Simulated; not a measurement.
# InAs: stackings, part 2 of 3

This session works out how other stackings of the layers compare in energy and gap, starting from InAs; the parent structure is relaxed first.

DFT r2SCAN, scalar-relativistic, plane waves, PAW. The cell was made up by rule, so the compound may not exist in this form.

**5. Relaxation**

Contents of input.yaml:

```yaml
crystal:
  lattice:
    - [4.309726426, 0.0, 0.0]
    - [-2.154863213, 3.7323325683, 0.0]
    - [0.0, 0.0, 10.6278872583]
  atoms:
    - { symbol: In, position: [0.0, 0.0, 0.0] }
    - { symbol: As, position: [0.0, 0.0, 0.25] }
    - { symbol: In, position: [0.3333333333, 0.6666666667, 0.3333333333] }
    - { symbol: As, position: [0.3333333333, 0.6666666667, 0.5833333333] }
    - { symbol: In, position: [0.6666666667, 0.3333333333, 0.6666666667] }
    - { symbol: As, position: [0.6666666667, 0.3333333333, 0.9166666667] }
basis:
  ecutwfc: 500
kpoints:
  mp_grid: { grid: [12, 12, 4] }
hamiltonian:
  xc: r2scan
scf:
  occupations: { method: gaussian, width: 0.02 }
output:
  forces: true
  stress: true
  eigenvalues: true
  populations: true
relax:
  adjacent_minimum: "off"
  f_tol: 0.01
  max_steps: 45
  cell: { stress_tol: 0.05 }
```

Command:

```bash
$ dft run input.yaml --threads 1 --pin off --max-ram 2560MiB --backend cpu --events-out ev --progress --plain --runs-dir out
```

Standard output:

```text
Warning: RAYON_NUM_THREADS=1 ignored (pool sized by the plan → 1); use --threads N
[... 10 set-up lines as earlier in the session ...]
Crystal: 6 atoms, lattice volume = 170.953 Å³
Basis set: ecut = 500 eV, 4341 PW (Γ), exchange–correlation on 128×128×320 points (64 copies of the dense FFT grid, shifted against one another)
Bands: 51, of which v1, the nominal top of the filled ones, is band 42 counted from 1 (41 counted from 0)
Symmetry: 18 space group operations
Space group: R3m (ITA 160), of the structure as read, at distance tolerance 5.5e-5 Å
k-points: 69 of 576 (time reversal used)
[... 10 set-up lines as earlier in the session ...]
SCF iter   1: F=—  HF=-31431.516976 eV  |F-HF|=—  |Δ(HF+E_count)|=         —  Δρ=5.88e-3  dr2=3.35e-2  dr2_τ=2.27e-2  ethr=1.77e-3  ⟨swp⟩=6.7  Hψ=14295  notcnv=0  defer=1
preconditioner: auto → Resta (q_TF=auto, 2.424 Å⁻¹)  ε∞=3.0  [insulator: Δε(μ)=0.039 eV  Ē_g=14.655 eV  σ=0.020 eV  W_gap=0.82  n_scr=38 (ndim 8)  ℏωp=20.9 eV  f_vac=0.113  D(μ)=0.11/eV (n_scr^D=0)  ε∞_Penn≈3.0]
SCF iter   2: F=—  HF=-31431.535972 eV  |F-HF|=—  |Δ(HF+E_count)|=   1.90e-2  Δρ=2.42e-3  dr2=6.75e-3  dr2_τ=2.16e-4  ethr=3.99e-5  ⟨swp⟩=3.0  Hψ=7683  notcnv=0  defer=250
SCF iter   3: F=—  HF=-31431.536521 eV  |F-HF|=—  |Δ(HF+E_count)|=   5.49e-4  Δρ=8.47e-4  dr2=1.34e-3  dr2_τ=1.98e-5  ethr=8.04e-6  ⟨swp⟩=3.0  Hψ=5496  notcnv=0  defer=250
SCF iter   4: F=—  HF=-31431.536726 eV  |F-HF|=—  |Δ(HF+E_count)|=   2.05e-4  Δρ=2.20e-4  dr2=1.18e-4  dr2_τ=2.41e-6  ethr=1.59e-6  ⟨swp⟩=2.0  Hψ=6165  notcnv=0  defer=250
SCF iter   5: F=—  HF=-31431.536739 eV  |F-HF|=—  |Δ(HF+E_count)|=   1.29e-5  Δρ=6.86e-5  dr2=1.10e-5  dr2_τ=1.46e-7  ethr=1.41e-7  ⟨swp⟩=2.0  Hψ=6167  notcnv=0  defer=250
SCF iter   6: F=—  HF=-31431.536781 eV  |F-HF|=—  |Δ(HF+E_count)|=   4.26e-5  Δρ=1.09e-5  dr2=2.40e-7  dr2_τ=4.90e-9  ethr=1.31e-8  ⟨swp⟩=2.4  Hψ=5375  notcnv=0  defer=250
SCF iter   7: F=-31431.536781 eV  HF=-31431.536781 eV  |F-HF|=8.02e-9  |Δ(HF+E_count)|=   1.05e-7  Δρ=2.38e-6  dr2=1.23e-8  dr2_τ=2.47e-10  ethr=1.19e-10  ⟨swp⟩=9.4  Hψ=15860  notcnv=0
SCF 1 converged in 7 iterations: F = -31431.536781 eV  dr2 = 1.23e-8
relax step   1: F+E_penalty+E_count = -31431.53678142 eV  Δ(F+E_penalty+E_count) = +0.000e0 eV  max|allowed force component| = 5.537e-2 eV/Å  Δτ_max = 0.0000 Å  P = +0.017 GPa  Ω = 170.953 Å³  (7 SCF iters, dr2 threshold 1.00e-7 eV, accepted)
[... 12 lines left out ...]
relax step   2: F+E_penalty+E_count = -31431.53827874 eV  Δ(F+E_penalty+E_count) = -1.497e-3 eV  max|allowed force component| = 2.156e-2 eV/Å  Δτ_max = 0.0004 Å  P = -0.001 GPa  Ω = 170.992 Å³  energy of the carried Pulay correction = -3.584e-6 eV  (4 SCF iters, dr2 threshold 6.00e-7 eV, accepted)
[... 9 lines left out ...]
relax step   3: F+E_penalty+E_count = -31431.53866197 eV  Δ(F+E_penalty+E_count) = -3.832e-4 eV  max|allowed force component| = 2.644e-4 eV/Å  Δτ_max = 0.0004 Å  P = -0.004 GPa  Ω = 170.999 Å³  energy of the carried Pulay correction = -4.238e-6 eV  (4 SCF iters, dr2 threshold 1.38e-7 eV, accepted)
[... 6 lines left out ...]
```

It took 14 min on 1 thread of Intel Xeon at 2.50GHz (Skylake/Cascade Lake), shared host.

The steps of the relaxation:

| step | energy from step 1 (eV/cell) | largest force component (eV/Å) | pressure (GPa) | volume (Å³) |
| --- | --- | --- | --- | --- |
| 1 | 0.0000 | 0.0554 | 0.02 | 170.95 |
| 2 | -0.0015 | 0.0216 | 0.00 | 170.99 |
| 3 | -0.0019 | 0.0003 | 0.00 | 171.00 |

Step 1 is the start. 

| input's cell | before | last step | change |
| --- | --- | --- | --- |
| a (Å) | 4.310 | 4.320 | +0.2 % |
| b (Å) | 4.310 | 4.320 | +0.2 % |
| c (Å) | 10.628 | 10.581 | -0.4 % |
| volume (Å³/atom) | 28.49 | 28.50 | +0.0 % |

**6. Building the stacking ABACBAC (khkkkkh)**

It is made as the one before and holds 7 In, 7 As.

The cell holds 7 In, 7 As: a = 4.310 Å, b = 4.310 Å, c = 24.798 Å, α = 90.00°, β = 90.00°, γ = 120.00°.

**7. The relaxation run**

Contents of input.yaml:

```yaml
crystal:
  lattice:
    - [4.309726426, 0.0, 0.0]
    - [-2.154863213, 3.7323325683, 0.0]
    - [0.0, 0.0, 24.7984036028]
  atoms:
    - { symbol: In, position: [0.0, 0.0, 0.0] }
    - { symbol: As, position: [0.0, 0.0, 0.1071428571] }
    - { symbol: In, position: [0.3333333333, 0.6666666667, 0.1428571429] }
    - { symbol: As, position: [0.3333333333, 0.6666666667, 0.25] }
    - { symbol: In, position: [0.0, 0.0, 0.2857142857] }
    - { symbol: As, position: [0.0, 0.0, 0.3928571429] }
    - { symbol: In, position: [0.6666666667, 0.3333333333, 0.4285714286] }
    - { symbol: As, position: [0.6666666667, 0.3333333333, 0.5357142857] }
    - { symbol: In, position: [0.3333333333, 0.6666666667, 0.5714285714] }
    - { symbol: As, position: [0.3333333333, 0.6666666667, 0.6785714286] }
    - { symbol: In, position: [0.0, 0.0, 0.7142857143] }
    - { symbol: As, position: [0.0, 0.0, 0.8214285714] }
    - { symbol: In, position: [0.6666666667, 0.3333333333, 0.8571428571] }
    - { symbol: As, position: [0.6666666667, 0.3333333333, 0.9642857143] }
basis:
  ecutwfc: 500
kpoints:
  mp_grid: { grid: [12, 12, 2] }
hamiltonian:
  xc: r2scan
scf:
  occupations: { method: gaussian, width: 0.02 }
output:
  forces: true
  stress: true
  eigenvalues: true
  populations: true
relax:
  adjacent_minimum: "off"
  f_tol: 0.01
  max_steps: 45
  cell: { stress_tol: 0.05 }
```

Command:

```bash
$ dft run input.yaml --threads 1 --pin off --max-ram 2560MiB --backend cpu --events-out ev --progress --plain --runs-dir out
```

Standard output:

```text
Warning: RAYON_NUM_THREADS=1 ignored (pool sized by the plan → 1); use --threads N
[... 10 set-up lines as earlier in the session ...]
Crystal: 14 atoms, lattice volume = 398.891 Å³
Basis set: ecut = 500 eV, 10093 PW (Γ), exchange–correlation on 128×128×768 points (64 copies of the dense FFT grid, shifted against one another)
Bands: 118, of which v1, the nominal top of the filled ones, is band 98 counted from 1 (97 counted from 0)
Symmetry: 6 space group operations
Space group: P3m1 (ITA 156), of the structure as read, at distance tolerance 7.4e-5 Å
k-points: 38 of 288 (time reversal used)
[... 10 set-up lines as earlier in the session ...]
SCF iter   1: F=—  HF=-73340.178302 eV  |F-HF|=—  |Δ(HF+E_count)|=         —  Δρ=5.87e-3  dr2=8.15e-2  dr2_τ=5.30e-2  ethr=1.77e-3  ⟨swp⟩=6.0  Hψ=17629  notcnv=0  defer=46
preconditioner: auto → Resta (q_TF=auto, 2.424 Å⁻¹)  ε∞=3.1  [insulator: Δε(μ)=0.052 eV  Ē_g=14.539 eV  σ=0.020 eV  W_gap=0.93  n_scr=96 (ndim 8)  ℏωp=20.9 eV  f_vac=0.112  D(μ)=0.10/eV (n_scr^D=0)  ε∞_Penn≈3.1]
SCF iter   2: F=—  HF=-73340.222795 eV  |F-HF|=—  |Δ(HF+E_count)|=   4.45e-2  Δρ=2.45e-3  dr2=1.65e-2  dr2_τ=5.11e-4  ethr=4.16e-5  ⟨swp⟩=3.0  Hψ=9401  notcnv=0  defer=496
SCF iter   3: F=—  HF=-73340.224123 eV  |F-HF|=—  |Δ(HF+E_count)|=   1.33e-3  Δρ=8.73e-4  dr2=4.57e-3  dr2_τ=5.35e-5  ethr=8.39e-6  ⟨swp⟩=3.0  Hψ=6646  notcnv=0  defer=496
SCF iter   4: F=—  HF=-73340.224524 eV  |F-HF|=—  |Δ(HF+E_count)|=   4.01e-4  Δρ=3.25e-4  dr2=1.93e-3  dr2_τ=8.66e-6  ethr=2.33e-6  ⟨swp⟩=2.0  Hψ=4889  notcnv=0  defer=496
SCF iter   5: F=—  HF=-73340.224544 eV  |F-HF|=—  |Δ(HF+E_count)|=   1.97e-5  Δρ=1.01e-4  dr2=1.86e-4  dr2_τ=1.42e-6  ethr=9.86e-7  ⟨swp⟩=2.0  Hψ=4721  notcnv=0  defer=496
SCF iter   6: F=—  HF=-73340.224537 eV  |F-HF|=—  |Δ(HF+E_count)|=   6.67e-6  Δρ=4.93e-5  dr2=1.33e-5  dr2_τ=1.84e-7  ethr=9.50e-8  ⟨swp⟩=2.0  Hψ=7545  notcnv=0  defer=496
SCF iter   7: F=—  HF=-73340.224735 eV  |F-HF|=—  |Δ(HF+E_count)|=   1.97e-4  Δρ=8.64e-6  dr2=1.05e-6  dr2_τ=1.01e-8  ethr=6.78e-9  ⟨swp⟩=2.0  Hψ=5876  notcnv=0  defer=496
SCF iter   8: F=—  HF=-73340.224735 eV  |F-HF|=—  |Δ(HF+E_count)|=   2.24e-7  Δρ=4.66e-6  dr2=7.89e-7  dr2_τ=2.14e-9  ethr=5.38e-10  ⟨swp⟩=2.0  Hψ=7371  notcnv=0  defer=496
```

Run time: 12 min. Hardware: 1 thread of Intel Xeon at 2.50GHz (Skylake/Cascade Lake), shared host.

The run hit its time limit, so its numbers aren't used.

**8. The stacking ABACACAC (khkhhhhh)**

It is made as the one before and holds 8 In, 8 As.

The cell holds 8 In, 8 As: a = 4.310 Å, b = 4.310 Å, c = 28.341 Å, α = 90.00°, β = 90.00°, γ = 120.00°.

**9. Relaxation**

Contents of input.yaml:

```yaml
crystal:
  lattice:
    - [4.309726426, 0.0, 0.0]
    - [-2.154863213, 3.7323325683, 0.0]
    - [0.0, 0.0, 28.3410326889]
  atoms:
    - { symbol: In, position: [0.0, 0.0, 0.0] }
    - { symbol: As, position: [0.0, 0.0, 0.09375] }
    - { symbol: In, position: [0.3333333333, 0.6666666667, 0.125] }
    - { symbol: As, position: [0.3333333333, 0.6666666667, 0.21875] }
    - { symbol: In, position: [0.0, 0.0, 0.25] }
    - { symbol: As, position: [0.0, 0.0, 0.34375] }
    - { symbol: In, position: [0.6666666667, 0.3333333333, 0.375] }
    - { symbol: As, position: [0.6666666667, 0.3333333333, 0.46875] }
    - { symbol: In, position: [0.0, 0.0, 0.5] }
    - { symbol: As, position: [0.0, 0.0, 0.59375] }
    - { symbol: In, position: [0.6666666667, 0.3333333333, 0.625] }
    - { symbol: As, position: [0.6666666667, 0.3333333333, 0.71875] }
    - { symbol: In, position: [0.0, 0.0, 0.75] }
    - { symbol: As, position: [0.0, 0.0, 0.84375] }
    - { symbol: In, position: [0.6666666667, 0.3333333333, 0.875] }
    - { symbol: As, position: [0.6666666667, 0.3333333333, 0.96875] }
basis:
  ecutwfc: 500
kpoints:
  mp_grid: { grid: [12, 12, 2] }
hamiltonian:
  xc: r2scan
scf:
  occupations: { method: gaussian, width: 0.02 }
output:
  forces: true
  stress: true
  eigenvalues: true
  populations: true
relax:
  adjacent_minimum: "off"
  f_tol: 0.01
  max_steps: 45
  cell: { stress_tol: 0.05 }
```

Command:

```bash
$ dft run input.yaml --threads 1 --pin off --max-ram 2560MiB --backend cpu --events-out ev --progress --plain --runs-dir out
```

Standard output:

```text
Warning: RAYON_NUM_THREADS=1 ignored (pool sized by the plan → 1); use --threads N
[... 10 set-up lines as earlier in the session ...]
Crystal: 16 atoms, lattice volume = 455.875 Å³
Basis set: ecut = 500 eV, 11545 PW (Γ), exchange–correlation on 128×128×864 points (64 copies of the dense FFT grid, shifted against one another)
Bands: 135, of which v1, the nominal top of the filled ones, is band 112 counted from 1 (111 counted from 0)
[... 1 set-up line as earlier in the session ...]
Space group: P3m1 (ITA 156), of the structure as read, at distance tolerance 7.7e-5 Å
k-points: 38 of 288 (time reversal used)
[... 10 set-up lines as earlier in the session ...]
SCF iter   1: F=—  HF=-83817.292482 eV  |F-HF|=—  |Δ(HF+E_count)|=         —  Δρ=5.89e-3  dr2=9.23e-2  dr2_τ=6.09e-2  ethr=1.77e-3  ⟨swp⟩=6.8  Hψ=17992  notcnv=0  defer=177
preconditioner: auto → Resta (q_TF=auto, 2.424 Å⁻¹)  ε∞=3.1  [insulator: Δε(μ)=0.082 eV  Ē_g=14.549 eV  σ=0.020 eV  W_gap=1.00  n_scr=110 (ndim 8)  ℏωp=20.9 eV  f_vac=0.108  D(μ)=0.01/eV (n_scr^D=0)  ε∞_Penn≈3.1]
SCF iter   2: F=—  HF=-83817.343862 eV  |F-HF|=—  |Δ(HF+E_count)|=   5.14e-2  Δρ=2.47e-3  dr2=1.86e-2  dr2_τ=5.75e-4  ethr=4.12e-5  ⟨swp⟩=3.0  Hψ=10238  notcnv=0  defer=600
SCF iter   3: F=—  HF=-83817.345460 eV  |F-HF|=—  |Δ(HF+E_count)|=   1.60e-3  Δρ=8.78e-4  dr2=5.56e-3  dr2_τ=6.35e-5  ethr=8.28e-6  ⟨swp⟩=3.0  Hψ=8946  notcnv=0  defer=600
SCF iter   4: F=—  HF=-83817.345912 eV  |F-HF|=—  |Δ(HF+E_count)|=   4.52e-4  Δρ=3.40e-4  dr2=2.46e-3  dr2_τ=1.04e-5  ethr=2.48e-6  ⟨swp⟩=2.0  Hψ=5472  notcnv=0  defer=600
SCF iter   5: F=—  HF=-83817.345937 eV  |F-HF|=—  |Δ(HF+E_count)|=   2.41e-5  Δρ=1.10e-4  dr2=2.19e-4  dr2_τ=1.87e-6  ethr=1.10e-6  ⟨swp⟩=2.0  Hψ=5225  notcnv=0  defer=600
SCF iter   6: F=—  HF=-83817.345945 eV  |F-HF|=—  |Δ(HF+E_count)|=   8.12e-6  Δρ=5.02e-5  dr2=1.58e-5  dr2_τ=2.11e-7  ethr=9.78e-8  ⟨swp⟩=2.0  Hψ=8785  notcnv=0  defer=600
SCF iter   7: F=—  HF=-83817.346168 eV  |F-HF|=—  |Δ(HF+E_count)|=   2.23e-4  Δρ=8.23e-6  dr2=6.23e-7  dr2_τ=1.02e-8  ethr=7.07e-9  ⟨swp⟩=2.0  Hψ=6699  notcnv=0  defer=600
```

Wall time 10 min (1 thread of Intel Xeon at 2.50GHz (Skylake/Cascade Lake), shared host).

Time ran out before the run ended; nothing from it is used below.

**10. The stacking ABCABABC (kkkkhhkk)**

It is made as the one before and holds 8 In, 8 As.

The cell holds 8 In, 8 As: a = 4.310 Å, b = 4.310 Å, c = 28.341 Å, α = 90.00°, β = 90.00°, γ = 120.00°.

**11. Relaxing it**

Contents of input.yaml:

```yaml
crystal:
  lattice:
    - [4.309726426, 0.0, 0.0]
    - [-2.154863213, 3.7323325683, 0.0]
    - [0.0, 0.0, 28.3410326889]
  atoms:
    - { symbol: In, position: [0.0, 0.0, 0.0] }
    - { symbol: As, position: [0.0, 0.0, 0.09375] }
    - { symbol: In, position: [0.3333333333, 0.6666666667, 0.125] }
    - { symbol: As, position: [0.3333333333, 0.6666666667, 0.21875] }
    - { symbol: In, position: [0.6666666667, 0.3333333333, 0.25] }
    - { symbol: As, position: [0.6666666667, 0.3333333333, 0.34375] }
    - { symbol: In, position: [0.0, 0.0, 0.375] }
    - { symbol: As, position: [0.0, 0.0, 0.46875] }
    - { symbol: In, position: [0.3333333333, 0.6666666667, 0.5] }
    - { symbol: As, position: [0.3333333333, 0.6666666667, 0.59375] }
    - { symbol: In, position: [0.0, 0.0, 0.625] }
    - { symbol: As, position: [0.0, 0.0, 0.71875] }
    - { symbol: In, position: [0.3333333333, 0.6666666667, 0.75] }
    - { symbol: As, position: [0.3333333333, 0.6666666667, 0.84375] }
    - { symbol: In, position: [0.6666666667, 0.3333333333, 0.875] }
    - { symbol: As, position: [0.6666666667, 0.3333333333, 0.96875] }
basis:
  ecutwfc: 500
kpoints:
  mp_grid: { grid: [12, 12, 2] }
hamiltonian:
  xc: r2scan
scf:
  occupations: { method: gaussian, width: 0.02 }
output:
  forces: true
  stress: true
  eigenvalues: true
  populations: true
relax:
  adjacent_minimum: "off"
  f_tol: 0.01
  max_steps: 45
  cell: { stress_tol: 0.05 }
```

Command:

```bash
$ dft run input.yaml --threads 1 --pin off --max-ram 2560MiB --backend cpu --events-out ev --progress --plain --runs-dir out
```

Standard output:

```text
Warning: RAYON_NUM_THREADS=1 ignored (pool sized by the plan → 1); use --threads N
[... 10 set-up lines as earlier in the session ...]
Crystal: 16 atoms, lattice volume = 455.875 Å³
Basis set: ecut = 500 eV, 11545 PW (Γ), exchange–correlation on 128×128×864 points (64 copies of the dense FFT grid, shifted against one another)
Bands: 135, of which v1, the nominal top of the filled ones, is band 112 counted from 1 (111 counted from 0)
[... 2 set-up lines as earlier in the session ...]
k-points: 38 of 288 (time reversal used)
[... 10 set-up lines as earlier in the session ...]
SCF iter   1: F=—  HF=-83817.351167 eV  |F-HF|=—  |Δ(HF+E_count)|=         —  Δρ=5.87e-3  dr2=9.71e-2  dr2_τ=6.05e-2  ethr=1.77e-3  ⟨swp⟩=6.9  Hψ=18048  notcnv=0  defer=198
preconditioner: auto → LDOS  [insulator: Δε(μ)=0.041 eV  Ē_g=14.554 eV  σ=0.020 eV  W_gap=0.85  n_scr=110 (ndim 8)  ℏωp=20.9 eV  f_vac=0.111  D(μ)=0.19/eV (n_scr^D=2)  ε∞_Penn≈3.1  β→1.0]
SCF iter   2: F=—  HF=-83817.440040 eV  |F-HF|=—  |Δ(HF+E_count)|=   8.89e-2  Δρ=3.39e-3  dr2=4.91e-2  dr2_τ=4.33e-4  ethr=4.34e-5  ⟨swp⟩=3.2  Hψ=10287  notcnv=0  defer=584
preconditioner: auto → Resta (q_TF=auto, 2.424 Å⁻¹)  ε∞=3.1  [insulator: Δε(μ)=0.104 eV  Ē_g=14.417 eV  σ=0.020 eV  W_gap=1.00  n_scr=110 (ndim 8)  ℏωp=20.9 eV  f_vac=0.103  D(μ)=0.00/eV (n_scr^D=0)  ε∞_Penn≈3.1  β→0.5]
SCF iter   3: F=—  HF=-83817.403079 eV  |F-HF|=—  |Δ(HF+E_count)|=   3.70e-2  Δρ=8.20e-4  dr2=3.12e-3  dr2_τ=3.15e-5  ethr=2.19e-5  ⟨swp⟩=3.0  Hψ=9369  notcnv=0  defer=584
SCF iter   4: F=—  HF=-83817.403640 eV  |F-HF|=—  |Δ(HF+E_count)|=   5.60e-4  Δρ=1.62e-4  dr2=1.79e-3  dr2_τ=9.21e-6  ethr=1.39e-6  ⟨swp⟩=2.8  Hψ=8505  notcnv=0  defer=584
SCF iter   5: F=—  HF=-83817.403475 eV  |F-HF|=—  |Δ(HF+E_count)|=   1.65e-4  Δρ=7.79e-5  dr2=1.08e-4  dr2_τ=1.26e-6  ethr=8.00e-7  ⟨swp⟩=2.0  Hψ=5246  notcnv=0  defer=584
SCF iter   6: F=—  HF=-83817.403473 eV  |F-HF|=—  |Δ(HF+E_count)|=   2.00e-6  Δρ=3.83e-5  dr2=9.95e-6  dr2_τ=1.34e-7  ethr=4.82e-8  ⟨swp⟩=2.0  Hψ=5129  notcnv=0  defer=584
```

Run time: 8.2 min. Hardware: 1 thread of Intel Xeon at 2.50GHz (Skylake/Cascade Lake), shared host.

The run hit its time limit, so its numbers aren't used.

**12. Building the stacking ABACBABC (khkkkhkk)**

It is made as the one before and holds 8 In, 8 As.

The cell holds 8 In, 8 As: a = 4.310 Å, b = 4.310 Å, c = 28.341 Å, α = 90.00°, β = 90.00°, γ = 120.00°.

**13. Relaxation**

Edit input.yaml of step 11 so:

```diff
@@ -10,6 +10,6 @@
     - { symbol: As, position: [0.3333333333, 0.6666666667, 0.21875] }
-    - { symbol: In, position: [0.6666666667, 0.3333333333, 0.25] }
-    - { symbol: As, position: [0.6666666667, 0.3333333333, 0.34375] }
-    - { symbol: In, position: [0.0, 0.0, 0.375] }
-    - { symbol: As, position: [0.0, 0.0, 0.46875] }
+    - { symbol: In, position: [0.0, 0.0, 0.25] }
+    - { symbol: As, position: [0.0, 0.0, 0.34375] }
+    - { symbol: In, position: [0.6666666667, 0.3333333333, 0.375] }
+    - { symbol: As, position: [0.6666666667, 0.3333333333, 0.46875] }
     - { symbol: In, position: [0.3333333333, 0.6666666667, 0.5] }
```

Command:

```bash
$ dft run input.yaml --threads 1 --pin off --max-ram 2560MiB --backend cpu --events-out ev --progress --plain --runs-dir out
```

Standard output:

```text
Warning: RAYON_NUM_THREADS=1 ignored (pool sized by the plan → 1); use --threads N
[... 10 set-up lines as earlier in the session ...]
Crystal: 16 atoms, lattice volume = 455.875 Å³
Basis set: ecut = 500 eV, 11545 PW (Γ), exchange–correlation on 128×128×864 points (64 copies of the dense FFT grid, shifted against one another)
Bands: 135, of which v1, the nominal top of the filled ones, is band 112 counted from 1 (111 counted from 0)
[... 1 set-up line as earlier in the session ...]
Space group: P63mc (ITA 186), of the structure as read, at distance tolerance 7.7e-5 Å
k-points: 38 of 288
[... 10 set-up lines as earlier in the session ...]
SCF iter   1: F=—  HF=-83817.351033 eV  |F-HF|=—  |Δ(HF+E_count)|=         —  Δρ=5.87e-3  dr2=9.15e-2  dr2_τ=6.05e-2  ethr=1.77e-3  ⟨swp⟩=6.9  Hψ=18125  notcnv=0  defer=164
preconditioner: auto → Resta (q_TF=auto, 2.424 Å⁻¹)  ε∞=3.1  [insulator: Δε(μ)=0.053 eV  Ē_g=14.555 eV  σ=0.020 eV  W_gap=0.94  n_scr=110 (ndim 8)  ℏωp=20.9 eV  f_vac=0.112  D(μ)=0.09/eV (n_scr^D=0)  ε∞_Penn≈3.1]
SCF iter   2: F=—  HF=-83817.401867 eV  |F-HF|=—  |Δ(HF+E_count)|=   5.08e-2  Δρ=2.45e-3  dr2=1.79e-2  dr2_τ=5.72e-4  ethr=4.08e-5  ⟨swp⟩=3.0  Hψ=10189  notcnv=0  defer=623
SCF iter   3: F=—  HF=-83817.403276 eV  |F-HF|=—  |Δ(HF+E_count)|=   1.41e-3  Δρ=8.43e-4  dr2=3.51e-3  dr2_τ=5.53e-5  ethr=8.00e-6  ⟨swp⟩=3.0  Hψ=9013  notcnv=0  defer=623
SCF iter   4: F=—  HF=-83817.403783 eV  |F-HF|=—  |Δ(HF+E_count)|=   5.07e-4  Δρ=2.38e-4  dr2=3.81e-4  dr2_τ=6.92e-6  ethr=1.57e-6  ⟨swp⟩=2.0  Hψ=8306  notcnv=0  defer=623
```

Run time: 5.7 min. Hardware: 1 thread of Intel Xeon at 2.50GHz (Skylake/Cascade Lake), shared host.

The run hit its time limit, so its numbers aren't used.

**14. The stacking ABCBCACB (hkhhkhkk)**

It is made as the one before and holds 8 In, 8 As.

The cell holds 8 In, 8 As: a = 4.310 Å, b = 4.310 Å, c = 28.341 Å, α = 90.00°, β = 90.00°, γ = 120.00°.

**15. Relaxation**

Contents of input.yaml:

```yaml
crystal:
  lattice:
    - [4.309726426, 0.0, 0.0]
    - [-2.154863213, 3.7323325683, 0.0]
    - [0.0, 0.0, 28.3410326889]
  atoms:
    - { symbol: In, position: [0.0, 0.0, 0.0] }
    - { symbol: As, position: [0.0, 0.0, 0.09375] }
    - { symbol: In, position: [0.3333333333, 0.6666666667, 0.125] }
    - { symbol: As, position: [0.3333333333, 0.6666666667, 0.21875] }
    - { symbol: In, position: [0.6666666667, 0.3333333333, 0.25] }
    - { symbol: As, position: [0.6666666667, 0.3333333333, 0.34375] }
    - { symbol: In, position: [0.3333333333, 0.6666666667, 0.375] }
    - { symbol: As, position: [0.3333333333, 0.6666666667, 0.46875] }
    - { symbol: In, position: [0.6666666667, 0.3333333333, 0.5] }
    - { symbol: As, position: [0.6666666667, 0.3333333333, 0.59375] }
    - { symbol: In, position: [0.0, 0.0, 0.625] }
    - { symbol: As, position: [0.0, 0.0, 0.71875] }
    - { symbol: In, position: [0.6666666667, 0.3333333333, 0.75] }
    - { symbol: As, position: [0.6666666667, 0.3333333333, 0.84375] }
    - { symbol: In, position: [0.3333333333, 0.6666666667, 0.875] }
    - { symbol: As, position: [0.3333333333, 0.6666666667, 0.96875] }
basis:
  ecutwfc: 500
kpoints:
  mp_grid: { grid: [12, 12, 2] }
hamiltonian:
  xc: r2scan
scf:
  occupations: { method: gaussian, width: 0.02 }
output:
  forces: true
  stress: true
  eigenvalues: true
  populations: true
relax:
  adjacent_minimum: "off"
  f_tol: 0.01
  max_steps: 45
  cell: { stress_tol: 0.05 }
```

Command:

```bash
$ dft run input.yaml --threads 1 --pin off --max-ram 2560MiB --backend cpu --events-out ev --progress --plain --runs-dir out
```

Standard output:

```text
Warning: RAYON_NUM_THREADS=1 ignored (pool sized by the plan → 1); use --threads N
[... 10 set-up lines as earlier in the session ...]
Crystal: 16 atoms, lattice volume = 455.875 Å³
Basis set: ecut = 500 eV, 11545 PW (Γ), exchange–correlation on 128×128×864 points (64 copies of the dense FFT grid, shifted against one another)
Bands: 135, of which v1, the nominal top of the filled ones, is band 112 counted from 1 (111 counted from 0)
[... 2 set-up lines as earlier in the session ...]
k-points: 38 of 288 (time reversal used)
[... 10 set-up lines as earlier in the session ...]
```

Wall time 77 s (1 thread of Intel Xeon at 2.50GHz (Skylake/Cascade Lake), shared host).

It was stopped at the time limit.

(Part 2 of 3 ends here.)
